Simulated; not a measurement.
**Ca started on a Hf site and Ca started on a Hf site in perovskite SrHfO3, 40 atoms, charge 0**

How does the host give way around this defect, and what happens to the levels at the gap? The levels of theory are PBEsol, HSE06 and r²SCAN.

Method: density functional theory, PAW datasets, plane waves.

## 1. The starting cell

40 atoms (8 Sr, 2 Ca, 6 Hf, 24 O); a = 8.211 Å, b = 8.211 Å, c = 8.211 Å, α = 90.00°, β = 90.00°, γ = 90.00°. All atoms were shaken off their sites by about 0.02 Å along each axis. Defect site 1: (0.250, 0.250, 0.250). Defect site 2: (0.250, 0.250, 0.750). Starting moments add up to 2 μB.

Plan of the steps: (2) PBEsol relaxation at the single k point (¼, ¼, ¼), on 1 × NVIDIA GB200 with 8 threads of Arm Neoverse-V2; (3) HSE06 single point at the single k point (¼, ¼, ¼), on 1 × NVIDIA GB200 with 8 threads of Arm Neoverse-V2; (4) r²SCAN single point at the single k point (¼, ¼, ¼), on 1 × NVIDIA GB200 with 8 threads of Arm Neoverse-V2.

## 2. Relaxation of the positions (PBEsol)

in.yaml

```yaml
crystal:
  lattice:
    - [8.211132, 0.000000, 0.000000]
    - [0.000000, 8.211132, 0.000000]
    - [0.000000, 0.000000, 8.211132]
  atoms:
    - { symbol: Sr, position: [0.998216, 0.000230, 0.999507] }
    - { symbol: Sr, position: [0.000060, 0.999354, 0.497314] }
    - { symbol: Sr, position: [0.002945, 0.502492, 0.999205] }
    - { symbol: Sr, position: [0.002100, 0.504876, 0.499666] }
    - { symbol: Sr, position: [0.496437, 0.995114, 0.001422] }
    - { symbol: Sr, position: [0.499631, 0.998479, 0.499165] }
    - { symbol: Sr, position: [0.499414, 0.498262, 0.998397] }
    - { symbol: Sr, position: [0.497504, 0.503880, 0.499752] }
    - { symbol: Ca, position: [0.251660, 0.249480, 0.252092], spin: 0.167 }
    - { symbol: Ca, position: [0.249358, 0.247878, 0.750303], spin: 0.167 }
    - { symbol: Hf, position: [0.250221, 0.753202, 0.251422] }
    - { symbol: Hf, position: [0.252637, 0.754880, 0.754096] }
    - { symbol: Hf, position: [0.752469, 0.246660, 0.248309] }
    - { symbol: Hf, position: [0.751281, 0.250899, 0.755256] }
    - { symbol: Hf, position: [0.752119, 0.754063, 0.244281] }
    - { symbol: Hf, position: [0.746840, 0.746127, 0.748809] }
    - { symbol: O, position: [0.254721, 0.247243, 0.000541], spin: 0.167 }
    - { symbol: O, position: [0.252595, 0.250757, 0.499146], spin: 0.167 }
    - { symbol: O, position: [0.252160, 0.751972, 0.002837] }
    - { symbol: O, position: [0.251564, 0.746124, 0.496493] }
    - { symbol: O, position: [0.753658, 0.248042, 0.001055] }
    - { symbol: O, position: [0.745699, 0.247244, 0.498756] }
    - { symbol: O, position: [0.751405, 0.748684, 0.003492] }
    - { symbol: O, position: [0.748316, 0.752804, 0.500885] }
    - { symbol: O, position: [0.004677, 0.247924, 0.245292], spin: 0.167 }
    - { symbol: O, position: [0.002633, 0.248846, 0.746373], spin: 0.167 }
    - { symbol: O, position: [0.997054, 0.748859, 0.251313] }
    - { symbol: O, position: [0.999540, 0.752078, 0.749574] }
    - { symbol: O, position: [0.495539, 0.247962, 0.249501], spin: 0.167 }
    - { symbol: O, position: [0.500687, 0.247427, 0.748094], spin: 0.167 }
    - { symbol: O, position: [0.493409, 0.752042, 0.253843] }
    - { symbol: O, position: [0.501663, 0.748330, 0.755138] }
    - { symbol: O, position: [0.251333, 0.998073, 0.253939], spin: 0.167 }
    - { symbol: O, position: [0.249243, 0.000410, 0.752333], spin: 0.167 }
    - { symbol: O, position: [0.249192, 0.498705, 0.247174], spin: 0.167 }
    - { symbol: O, position: [0.252201, 0.496670, 0.747459], spin: 0.167 }
    - { symbol: O, position: [0.751421, 0.000851, 0.250769] }
    - { symbol: O, position: [0.750040, 0.999601, 0.748633] }
    - { symbol: O, position: [0.751247, 0.498233, 0.251079] }
    - { symbol: O, position: [0.750677, 0.501468, 0.749428] }
  symmetry: { detect: false }
kpoints:
  mp_grid: { grid: [1, 1, 1], shift: [0.25, 0.25, 0.25] }
hamiltonian:
  xc: pbesol
magnetization:
  spin_polarized: true
scf:
  occupations: { method: fermi_dirac, width: 0.01 }
relax:
  f_tol: 0.03
  max_steps: 80
  escape_saddle: false
  adjacent_minimum: "off"
output:
  forces: true
  eigenvalues: true
  populations: true
```

Launch:

```bash
$ dft run in.yaml --threads 8 --pin off --max-ram 118750MiB --runs-dir r --events-out ev --progress --plain --backend cuda --devices 0, --max-vram 170GiB
```

The program printed:

```text
Pseudopotentials: kind: paw
Functional definition: PBEsol
  exchange = pbesol_x
  correlation = pbesol_c
Crystal: 40 atoms, lattice volume = 553.617 Å³
Basis set: ecut = 420 eV, 10827 PW (Γ), exchange–correlation on 120×120×120 points (8 copies of the dense FFT grid, shifted against one another)
Bands: 242, of which v1, the nominal top of the filled ones, is band 200 counted from 1 (199 counted from 0)
Symmetry: 1 space group operations
k-points: 1
Non-local potential: Sr, projectors of the file, l = 0: 3, l = 1: 2, l = 2: 2
Non-local potential: Ca, projectors of the file, l = 0: 3, l = 1: 2, l = 2: 2
Non-local potential: Hf, projectors of the file, l = 0: 3, l = 1: 2, l = 2: 2, l = 3: 3
Non-local potential: O, projectors of the file, l = 0: 2, l = 1: 2, l = 2: 1
PAW form: soft (Blöchl's): semilocal exchange-correlation on the pseudo side does not see the compensation charge
PAW frozen core: Sr, regenerated for the run's functional, and the local potential with it (the file was generated under x = pbe(κ = 0.804, μ = 0.2195149727645171), c = pbe(β = 0.06672455060314922))
PAW frozen core: Ca, regenerated for the run's functional, and the local potential with it (the file was generated under x = pbe(κ = 0.804, μ = 0.2195149727645171), c = pbe(β = 0.06672455060314922))
PAW frozen core: Hf, regenerated for the run's functional, and the local potential with it (the file was generated under x = pbe(κ = 0.804, μ = 0.2195149727645171), c = pbe(β = 0.06672455060314922))
PAW frozen core: O, regenerated for the run's functional, and the local potential with it (the file was generated under x = pbe(κ = 0.804, μ = 0.2195149727645171), c = pbe(β = 0.06672455060314922))
PAW one-centre angular grid: Sr, 110 points (default); XC on 64 Gauss nodes
PAW one-centre angular grid: Ca, 110 points (default); XC on 64 Gauss nodes
PAW one-centre angular grid: Hf, 590 points (default); XC on 64 Gauss nodes
PAW one-centre angular grid: O, 110 points (default); XC on 64 Gauss nodes
Initial density: superposition of atomic densities (chi_scale 0.1, normalization cell, long waves kept (reshape's long-wave potential 0.28 eV rms))
Starting moments: Σ|m| = 2.004 μB on 12 of 40 sites
Initial wavefunctions: pseudopotential atomic-orbital guess
Functional: x = pbesol(κ = 0.804, μ = 0.12345679012345678), c = pbesol(β = 0.046)
SCF iter   1: F=—  HF=-138641.147652 eV  |F-HF|=—  |Δ(HF+E_count)|=         —  Δρ=5.70e-2 (↑5.24e-2 ↓5.70e-2)  dr2=6.70e1  dr2_m=3.44e-1  M=2.162 μB ∫|m|=2.304 μB  β_m=0.30  ethr=3.10e-3  ⟨swp⟩=7.0  Hψ=1963  notcnv=0  defer=38
Mixer restart at iter 1: flushing history
[... from here the SCF cycle lines were not kept, up to the last twenty ...]
preconditioner: auto → Resta (q_TF=auto, 2.584 Å⁻¹)  ε∞=4.7  [insulator: Δε(μ)=0.048 eV  Ē_g=15.041 eV  σ=0.010 eV  W_gap=0.83  n_scr=170 (ndim 8)  ℏωp=28.8 eV  f_vac=0.000  D(μ)=15.82/eV (n_scr^D=92)  ε∞_Penn≈4.7]
spin=Collinear: Resta preconditioning applied to the charge; magnetization (m = ρ↑ − ρ↓) channel mixes plain (no charge-response kernel on spin).
SCF iter   2: F=—  HF=-138622.687614 eV  |F-HF|=—  |Δ(HF+E_count)|=    1.85e1  Δρ=2.86e-2 (↑2.26e-2 ↓2.86e-2)  dr2=1.44e1  dr2_m=4.93e-1  M=3.522 μB ∫|m|=3.558 μB  β_m=0.40  ethr=3.10e-3  ⟨swp⟩=3.0  Hψ=944  notcnv=0  defer=68
SCF iter   3: F=—  HF=-138624.123794 eV  |F-HF|=—  |Δ(HF+E_count)|=    1.44e0  Δρ=1.41e-2 (↑1.41e-2 ↓1.25e-2)  dr2=3.06e0  dr2_m=2.37e-1  M=4.000 μB ∫|m|=4.120 μB  β_m=0.57  ethr=3.10e-3  ⟨swp⟩=3.0  Hψ=810  notcnv=0  defer=68
SCF iter   4: F=—  HF=-138629.218966 eV  |F-HF|=—  |Δ(HF+E_count)|=    5.10e0  Δρ=6.26e-3 (↑5.56e-3 ↓6.26e-3)  dr2=6.94e-1  dr2_m=3.08e-2  M=4.000 μB ∫|m|=4.302 μB  β_m=0.60  ethr=7.64e-4  ⟨swp⟩=3.0  Hψ=914  notcnv=0  defer=68
SCF iter   5: F=—  HF=-138629.325209 eV  |F-HF|=—  |Δ(HF+E_count)|=   1.06e-1  Δρ=4.21e-3 (↑2.54e-3 ↓4.21e-3)  dr2=2.12e-1  dr2_m=1.49e-2  M=4.000 μB ∫|m|=4.379 μB  β_m=0.68  ethr=1.74e-4  ⟨swp⟩=3.5  Hψ=888  notcnv=0  defer=68
SCF iter   6: F=—  HF=-138629.315120 eV  |F-HF|=—  |Δ(HF+E_count)|=         —  Δρ=2.08e-3 (↑1.74e-3 ↓2.08e-3)  dr2=5.44e-2  dr2_m=3.11e-3  M=4.000 μB ∫|m|=4.416 μB  β_m=0.68  ethr=5.31e-5  ⟨swp⟩=3.0  Hψ=832  notcnv=0  defer=68
Mixer restart at iter 6: flushing history
SCF iter   7: F=—  HF=-138629.324020 eV  |F-HF|=—  |Δ(HF+E_count)|=   8.90e-3  Δρ=2.17e-3 (↑9.67e-4 ↓2.17e-3)  dr2=3.60e-2  dr2_m=4.29e-3  M=4.000 μB ∫|m|=4.429 μB  β_m=0.59  ethr=1.36e-5  ⟨swp⟩=3.0  Hψ=832  notcnv=0  defer=68
SCF iter   8: F=—  HF=-138629.322880 eV  |F-HF|=—  |Δ(HF+E_count)|=   1.14e-3  Δρ=8.57e-4 (↑4.53e-4 ↓8.57e-4)  dr2=3.63e-3  dr2_m=1.02e-3  M=4.000 μB ∫|m|=4.426 μB  β_m=0.72  ethr=9.01e-6  ⟨swp⟩=2.5  Hψ=819  notcnv=0  defer=68
SCF iter   9: F=—  HF=-138629.325842 eV  |F-HF|=—  |Δ(HF+E_count)|=   2.96e-3  Δρ=5.43e-4 (↑2.71e-4 ↓5.43e-4)  dr2=2.00e-3  dr2_m=3.40e-4  M=4.000 μB ∫|m|=4.428 μB  β_m=0.70  ethr=9.07e-7  ⟨swp⟩=2.0  Hψ=822  notcnv=0  defer=68
SCF iter  10: F=—  HF=-138629.326052 eV  |F-HF|=—  |Δ(HF+E_count)|=   2.10e-4  Δρ=1.84e-4 (↑1.18e-4 ↓1.84e-4)  dr2=2.39e-4  dr2_m=5.27e-5  M=4.000 μB ∫|m|=4.427 μB  β_m=0.74  ethr=4.99e-7  ⟨swp⟩=2.0  Hψ=854  notcnv=0  defer=68
SCF iter  11: F=—  HF=-138629.326056 eV  |F-HF|=—  |Δ(HF+E_count)|=   4.08e-6  Δρ=9.52e-5 (↑6.52e-5 ↓9.52e-5)  dr2=7.67e-5  dr2_m=1.22e-5  M=4.000 μB ∫|m|=4.427 μB  β_m=0.71  ethr=5.97e-8  ⟨swp⟩=2.0  Hψ=801  notcnv=0  defer=68
SCF iter  12: F=—  HF=-138629.326042 eV  |F-HF|=—  |Δ(HF+E_count)|=   1.37e-5  Δρ=3.04e-5 (↑1.99e-5 ↓3.04e-5)  dr2=6.21e-6  dr2_m=1.61e-6  M=4.000 μB ∫|m|=4.427 μB  β_m=0.81  ethr=1.92e-8  ⟨swp⟩=2.0  Hψ=880  notcnv=0  defer=68
SCF iter  13: F=—  HF=-138629.326047 eV  |F-HF|=—  |Δ(HF+E_count)|=   4.41e-6  Δρ=5.81e-5 (↑8.81e-6 ↓5.81e-5)  dr2=2.99e-5  dr2_m=4.15e-6  M=4.000 μB ∫|m|=4.426 μB  β_m=0.78  ethr=1.55e-9  ⟨swp⟩=2.0  Hψ=883  notcnv=0  defer=68
SCF iter  14: F=-138629.326045 eV  HF=-138629.326046 eV  |F-HF|=1.04e-6  |Δ(HF+E_count)|=   1.18e-6  Δρ=1.53e-5 (↑4.79e-6 ↓1.53e-5)  dr2=1.42e-6  dr2_m=3.59e-7  M=4.000 μB ∫|m|=4.426 μB  ethr=1.55e-9  ⟨swp⟩=15.0  Hψ=2523  notcnv=0
SCF 1 converged in 14 iterations: F = -138629.326045 eV  dr2 = 1.42e-6
relax step   1: F+E_penalty+E_count = -138629.32604460 eV  Δ(F+E_penalty+E_count) = +0.000e0 eV  max|allowed force component| = 3.807e0 eV/Å  Δτ_max = 0.0000 Å  (14 SCF iters, dr2 threshold 2.25e-5 eV, accepted)
[... from here on, the SCF cycles and remarks between the steps are left out ...]
relax step   2: F+E_penalty+E_count = -138630.58364139 eV  Δ(F+E_penalty+E_count) = -1.258e0 eV  max|allowed force component| = 5.738e-1 eV/Å  Δτ_max = 0.1950 Å  (14 SCF iters, dr2 threshold 1.00e-4 eV, accepted)
relax step   3: F+E_penalty+E_count = -138631.00191740 eV  Δ(F+E_penalty+E_count) = -4.183e-1 eV  max|allowed force component| = 4.253e-1 eV/Å  Δτ_max = 0.2000 Å  (11 SCF iters, dr2 threshold 2.06e-5 eV, accepted)
relax step   4: F+E_penalty+E_count = -138631.43622350 eV  Δ(F+E_penalty+E_count) = -4.343e-1 eV  max|allowed force component| = 6.828e-1 eV/Å  Δτ_max = 0.1951 Å  (11 SCF iters, dr2 threshold 1.13e-5 eV, accepted)
relax step   5: F+E_penalty+E_count = -138632.09190240 eV  Δ(F+E_penalty+E_count) = -6.557e-1 eV  max|allowed force component| = 9.005e-1 eV/Å  Δτ_max = 0.1919 Å  (9 SCF iters, dr2 threshold 1.00e-4 eV, accepted)
relax step   6: F+E_penalty+E_count = -138633.01657034 eV  Δ(F+E_penalty+E_count) = -9.247e-1 eV  max|allowed force component| = 5.367e-1 eV/Å  Δτ_max = 0.2000 Å  (9 SCF iters, dr2 threshold 1.00e-4 eV, accepted)
relax step   7: F+E_penalty+E_count = -138633.41681903 eV  Δ(F+E_penalty+E_count) = -4.002e-1 eV  max|allowed force component| = 3.457e-1 eV/Å  Δτ_max = 0.1957 Å  (9 SCF iters, dr2 threshold 1.00e-4 eV, accepted)
relax step   8: F+E_penalty+E_count = -138633.62313025 eV  Δ(F+E_penalty+E_count) = -2.063e-1 eV  max|allowed force component| = 2.103e-1 eV/Å  Δτ_max = 0.2000 Å  (9 SCF iters, dr2 threshold 4.25e-5 eV, accepted)
relax step   9: F+E_penalty+E_count = -138633.75955275 eV  Δ(F+E_penalty+E_count) = -1.364e-1 eV  max|allowed force component| = 2.020e-1 eV/Å  Δτ_max = 0.1952 Å  (9 SCF iters, dr2 threshold 1.64e-5 eV, accepted)
relax step  10: F+E_penalty+E_count = -138633.89145357 eV  Δ(F+E_penalty+E_count) = -1.319e-1 eV  max|allowed force component| = 2.199e-1 eV/Å  Δτ_max = 0.2000 Å  (9 SCF iters, dr2 threshold 1.51e-5 eV, accepted)
relax step  11: F+E_penalty+E_count = -138633.95078723 eV  Δ(F+E_penalty+E_count) = -5.933e-2 eV  max|allowed force component| = 9.482e-2 eV/Å  Δτ_max = 0.1275 Å  (10 SCF iters, dr2 threshold 4.46e-5 eV, accepted)
relax step  12: F+E_penalty+E_count = -138633.95318963 eV  Δ(F+E_penalty+E_count) = -2.402e-3 eV  max|allowed force component| = 1.070e-1 eV/Å  Δτ_max = 0.0668 Å  (15 SCF iters, dr2 threshold 1.67e-6 eV, accepted)
relax step  13: F+E_penalty+E_count = -138633.95776820 eV  Δ(F+E_penalty+E_count) = -4.579e-3 eV  max|allowed force component| = 1.222e-1 eV/Å  Δτ_max = 0.0787 Å  (11 SCF iters, dr2 threshold 2.13e-6 eV, accepted)
relax step  14: F+E_penalty+E_count = -138633.96500846 eV  Δ(F+E_penalty+E_count) = -7.240e-3 eV  max|allowed force component| = 2.534e-1 eV/Å  Δτ_max = 0.1102 Å  (10 SCF iters, dr2 threshold 1.49e-5 eV, accepted)
relax step  15: F+E_penalty+E_count = -138633.97150372 eV  Δ(F+E_penalty+E_count) = -6.495e-3 eV  max|allowed force component| = 1.178e-1 eV/Å  Δτ_max = 0.0543 Å  (8 SCF iters, dr2 threshold 6.42e-5 eV, accepted)
relax step  16: F+E_penalty+E_count = -138633.98661979 eV  Δ(F+E_penalty+E_count) = -1.512e-2 eV  max|allowed force component| = 1.953e-1 eV/Å  Δτ_max = 0.0879 Å  (12 SCF iters, dr2 threshold 3.00e-6 eV, accepted)
relax step  17: F+E_penalty+E_count = -138633.95810465 eV  Δ(F+E_penalty+E_count) = +2.852e-2 eV  max|allowed force component| = 2.324e-1 eV/Å  Δτ_max = 0.1914 Å  (14 SCF iters, dr2 threshold 8.24e-6 eV, rejected (line search))
relax step  18: F+E_penalty+E_count = -138634.01528124 eV  Δ(F+E_penalty+E_count) = -2.866e-2 eV  max|allowed force component| = 1.223e-1 eV/Å  Δτ_max = 0.0957 Å  (17 SCF iters, accepted)
relax step  19: F+E_penalty+E_count = -138634.02217709 eV  Δ(F+E_penalty+E_count) = -6.896e-3 eV  max|allowed force component| = 7.667e-2 eV/Å  Δτ_max = 0.0763 Å  (9 SCF iters, dr2 threshold 5.86e-6 eV, accepted)
relax step  20: F+E_penalty+E_count = -138634.02453299 eV  Δ(F+E_penalty+E_count) = -2.356e-3 eV  max|allowed force component| = 7.522e-2 eV/Å  Δτ_max = 0.0203 Å  (9 SCF iters, dr2 threshold 2.30e-6 eV, accepted)
relax step  21: F+E_penalty+E_count = -138634.02502284 eV  Δ(F+E_penalty+E_count) = -4.899e-4 eV  max|allowed force component| = 6.045e-2 eV/Å  Δτ_max = 0.0112 Å  (8 SCF iters, dr2 threshold 2.22e-6 eV, accepted)
relax step  22: F+E_penalty+E_count = -138634.02460026 eV  Δ(F+E_penalty+E_count) = +4.226e-4 eV  max|allowed force component| = 3.098e-2 eV/Å  Δτ_max = 0.0220 Å  (8 SCF iters, dr2 threshold 2.36e-6 eV, rejected (line search))
relax step  23: F+E_penalty+E_count = -138634.02569337 eV  Δ(F+E_penalty+E_count) = -6.705e-4 eV  max|allowed force component| = 1.152e-2 eV/Å  Δτ_max = 0.0082 Å  (11 SCF iters, accepted)
SCF converged after 11 iterations
Magnetization: 4.0000 μB (202.0000 up, 198.0000 down)
Absolute magnetization: 4.3846 μB (∫|ρ↑−ρ↓|, with the PAW one-centre terms)
Spin contamination: 0.0153 ħ² per cell (⟨S²⟩ above its minimum at these occupations)
Per-site moments (μB) at R_I (Å): [(-0.0020464298899076153, 1.007868379840245), (0.0026246762848206474, 1.0068551490417001), (0.0006041925218818151, 1.0076554593341127), (0.0010148851250009762, 0.9884384711640567), (-9.20790737593632e-5, 0.9812779384004358), (0.0004029543254676713, 1.0081155518327527), (0.0029721873520977995, 1.0058085671024608), (-9.27580486561248e-5, 1.0138516732414775), (0.0115 [...]
Free energy (F): -138634.025693 eV
Harris-Foulkes:  -138634.025693 eV  (|F-HF|=5.27e-9)
Internal energy: -138634.017958 eV  (E = F + TS)
E sigma→0 (E₀):  -138634.021826 eV
Entropy (-TS):   -0.007735 eV (-0.193 meV/atom)
Fermi energy:    9.567628 eV
--- Per-component energies (eV) ---
  E_band       = -1222.387707
  E_kinetic    = 9261.339630
  E_local      = -56104.822049  (includes V_loc(G=0)·N_el)
  E_nonlocal   = -4500.853560
  E_hartree    = 24207.964315
  E_xc         = -5195.250225
  E_vxc        = -5493.138866  (∫ρ·V_xc dr)
  E_paw        = -67329.808983  (= ΣΔE_a)
  E_vpaw       = 7199.100814  (= ΣTr[D̂ρ^β])
  E_aug_tail   = 0.058498  (compensation charges beyond the density's cutoff)
  E_ewald      = -38982.311412
  E_core_change = 9.665827  (= ΣΔE_core)
  E_smearing   = -0.007735  (= −TS)
  E_closure    = -0.000000  (closes the sum)
  Σ components = -138634.025693   (vs F -138634.025693, Δ=0.00e0)
--- Forces (eV/Å), atoms counted from 1 ---
  atom   1  Sr    -0.00731541     0.00473794     0.00183425
  atom   2  Sr     0.01091324    -0.00017599    -0.01053496
[... 1 atom left out ...]
  atom   4  Sr     0.00960230     0.00421416     0.00462955
[... 1 atom left out ...]
  atom   6  Sr    -0.00889946     0.00038132    -0.00586117
  atom   7  Sr     0.00413505     0.00166675     0.00933930
  atom   8  Sr     0.00196762     0.00667168    -0.01121700
  atom   9  Ca    -0.00592709    -0.00412354     0.00336235
  atom  10  Ca    -0.00231986    -0.00000534     0.00097920
  atom  11  Hf     0.00496949     0.00351739     0.01152059
[... 3 atoms left out ...]
  atom  15  Hf    -0.01069838    -0.00635175    -0.00063891
  atom  16  Hf     0.00263299    -0.01070205     0.00218680
  atom  17  O     -0.00310184     0.00265338    -0.00218661
[... 7 atoms left out ...]
  atom  25  O     -0.00328586    -0.00129092     0.00042238
[... 3 atoms left out ...]
  atom  29  O     -0.00977727    -0.00024760     0.00251631
[... 4 atoms left out ...]
  atom  34  O     -0.00378299    -0.00006545     0.00415978
  atom  35  O      0.00232865     0.00040921     0.00128956
  atom  36  O      0.00544109    -0.00247413    -0.00117636
[... 4 atoms left out ...]
  max |Σ_I F_I| component: 7.63e-6 eV/Å
--- Band table (eV) ---
  k-point 0 ↑: bands = [... 188 lower levels ..., "8.9083", "8.9452", "8.9813", "9.0018", "9.0541", "9.1136", "9.1370", "9.1821", "9.1953", "9.2581", "9.3057", "9.3173", "9.3400", "9.3762", "14.2950", "14.3830", "14.7436", "14.9465", "15.2420", "15.3075", "15.3724", "15.4209", "15.4723", "15.6375", ... 30 higher levels ...]
[... 1 line left out ...]
--- Relaxed structure (23 steps of the walk, 21 accepted, 0 SCFs on fresh bases) ---
  F+E_penalty+E_count = -138634.02569337 eV   max|allowed force component| = 1.152e-2 eV/Å
  atoms:
    - { symbol: Sr, position: [1.0042925549663178, 0.021671568323579395, 0.9834062249720655] }
    - { symbol: Sr, position: [-0.01621359056268411, 0.9788410506455285, 0.5093388516260219] }
[... 4 atoms left out ...]
    - { symbol: Sr, position: [0.5175993384157679, 0.5234035663222775, 1.0092579645336943] }
[... 1 atom left out ...]
    - { symbol: Ca, position: [0.24778562847523053, 0.23678011696938953, 0.2391502533796282] }
    - { symbol: Ca, position: [0.2529391393644821, 0.262714164687903, 0.7427621560113622] }
[... 6 atoms left out ...]
    - { symbol: O, position: [0.2766003324861655, 0.14163128285199042, -0.017606630630586897] }
[... 7 atoms left out ...]
    - { symbol: O, position: [-0.011281711986004797, 0.27482619634649785, 0.16914392880466964] }
[... 3 atoms left out ...]
    - { symbol: O, position: [0.5178707507887017, 0.19799432566614442, 0.2789960566026646] }
[... 4 atoms left out ...]
    - { symbol: O, position: [0.20797473153085758, -0.00709060735319284, 0.7240472985097601] }
    - { symbol: O, position: [0.29339091713352383, 0.5072114231305709, 0.2241028807316971] }
    - { symbol: O, position: [0.27822816890632057, 0.515348801210269, 0.8337076792933861] }
[... 4 atoms left out; the next input holds them all, rounded ...]
--- Löwdin populations: 40 sites ---
  site symbol       q [e]    m [muB]
     0     Sr      8.2587    -0.0042
     1     Sr      8.2530    -0.0015
[... 4 atoms left out ...]
     6     Sr      8.2524    -0.0003
[... 1 atom left out ...]
     8     Ca      8.3189     0.0012
     9     Ca      8.3178     0.0008
[... 6 atoms left out ...]
    16      O      6.9564     0.6666
[... 7 atoms left out ...]
    24      O      6.9493     0.1733
[... 3 atoms left out ...]
    28      O      6.9146     0.2706
[... 4 atoms left out ...]
    33      O      6.8522     0.4268
    34      O      6.8711     0.3797
    35      O      6.9554     0.1561
[... 4 atoms left out ...]
  spilling = 0.007970 (of n_electrons = 400.000000)
```

Wall time 21 s (1 × NVIDIA GB200 with 8 threads of Arm Neoverse-V2, shared host); peak host memory 1.8 GiB.

Recorded steps of the relaxation:

```tsv
accepted step	energy change (eV)	largest force component (eV/Å)	SCF cycles
1	0.000	3.807	14
2	-1.258	0.574	14
3	-1.676	0.425	11
4	-2.110	0.683	11
5	-2.766	0.900	9
6	-3.691	0.537	9
7	-4.091	0.346	9
8	-4.297	0.210	9
9	-4.434	0.202	9
10	-4.565	0.220	9
11	-4.625	0.095	10
12	-4.627	0.107	15
13	-4.632	0.122	11
14	-4.639	0.253	10
15	-4.646	0.118	8
16	-4.661	0.195	12
17	-4.689	0.122	17
18	-4.696	0.077	9
19	-4.698	0.075	9
20	-4.699	0.060	8
21	-4.700	0.011	11
```

Largest shifts, less the median shift:

```tsv
atom	shift (Å)	dx	dy	dz
O17	0.901	0.179	-0.872	-0.141
O18	0.811	-0.232	0.769	-0.109
O36	0.762	0.213	0.149	0.716
O33	0.714	-0.226	-0.124	0.666
O25	0.667	-0.132	0.216	-0.617
O30	0.664	0.085	-0.181	-0.633
O22	0.561	0.541	-0.141	-0.045
O26	0.533	-0.154	0.389	0.330
```

Distances from the placed atom Ca9:

```tsv
atom	before (Å)	after (Å)	own shift (Å)
O18	2.029	2.213	0.816
O25	2.029	2.226	0.676
O33	2.064	2.230	0.706
O35	2.047	2.255	0.415
O17	2.066	2.261	0.898
O29	2.003	2.264	0.511
Sr1	3.581	3.395	0.226
Sr8	3.546	3.484	0.224
```

Levels at the Fermi energy are partly filled, so no gap is read here.

Where the spin sits (Löwdin, μB): O17 +0.67, O18 +0.63, O34 +0.43, O35 +0.38, O26 +0.29, O29 +0.27.

[end of part 1 of 3]
